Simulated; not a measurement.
# Ba2H2I: the cost of one run

Program: an electronic-structure code. Level of theory: DFT PBE, scalar-relativistic, plane waves, PAW. These are calculated values, not measurements.

3 further runs of the same task are left out: 3 set aside as unsound or not needed.

### Step 1. The structure to begin with

It takes space group P-3m1 (No. 164, trigonal). The conventional cell has a = 4.512 Å, b = 4.512 Å, c = 8.135 Å, α = 90.00°, β = 90.00°, γ = 120.00°. Ba (site symmetry 3m) has 7 H at 2.63 to 3.00 Å and 3 I at 3.66 Å as nearest neighbours. H (site symmetry 3m) has 4 Ba at 2.63 to 2.64 Å as nearest neighbours. Around H (site symmetry -3m) lie 6 H at 2.85 Å and 6 Ba at 3.00 Å. I (site symmetry -3m) has 6 Ba at 3.66 Å as nearest neighbours.

As a file:

```xyz
6
Lattice="4.5124 0.0000 0.0000 -2.2562 3.9079 0.0000 0.0000 0.0000 8.1347" Properties=species:S:1:pos:R:3 pbc="T T T"
Ba    2.2562    1.3026    5.5610
Ba    0.0000    2.6052    2.5737
H     2.2562    1.3026    2.9215
H     0.0000    2.6052    5.2132
H     0.0000    0.0000    4.0673
I     0.0000    0.0000    0.0000
```

It goes back to an entry of the Materials Project, which need not be the stable form.

It is the result of an earlier relaxation at this level (volume 23.91 Å³/atom; gap on the mesh: 2.32 eV).

Its energy, with the smearing taken to zero, is -19464.9387 eV for the 6-atom cell on a 6×6×4 mesh; differences below count from it.

### Step 2. Case: 1 of 3 H taken out

What is left holds 2 Ba, 2 H, 1 I; the cell stays neutral.

The cell holds 2 Ba, 2 H, 1 I: a = 4.512 Å, b = 4.512 Å, c = 8.135 Å, α = 90.00°, β = 90.00°, γ = 120.00°.

### Step 3. Probe: one point at the start

The input, input.yaml:

```yaml
crystal:
  lattice:
    - [4.5124058765, 0.0, 0.0]
    - [-2.2562029383, 3.9078581213, 0.0]
    - [0.0, 0.0, 8.1346963538]
  atoms:
    - { symbol: Ba, position: [0.6666666667, 0.3333333333, 0.6836166787] }
    - { symbol: Ba, position: [0.3333333333, 0.6666666667, 0.3163833213] }
    - { symbol: H, position: [0.6666666667, 0.3333333333, 0.3591371892] }
    - { symbol: H, position: [0.0, 0.0, 0.5] }
    - { symbol: I, position: [0.0, 0.0, 0.0] }
basis:
  ecutwfc: 420
kpoints:
  mp_grid: { grid: [6, 6, 2] }
hamiltonian:
  xc: pbe
scf:
  occupations: { method: gaussian, width: 0.1 }
output:
  forces: true
  stress: true
  eigenvalues: true
```

Launch:

```
dft run input.yaml --threads 2 --pin off --max-ram 5120MiB --backend cpu --events-out ev --progress --plain --runs-dir out
```

**Question.** How long does this run take on 2 threads of Intel Xeon Platinum 8259CL at 2.50GHz (Skylake/Cascade Lake), shared host, and how much memory does it need?

About 3.9 s, with a peak of 0.45 GiB.
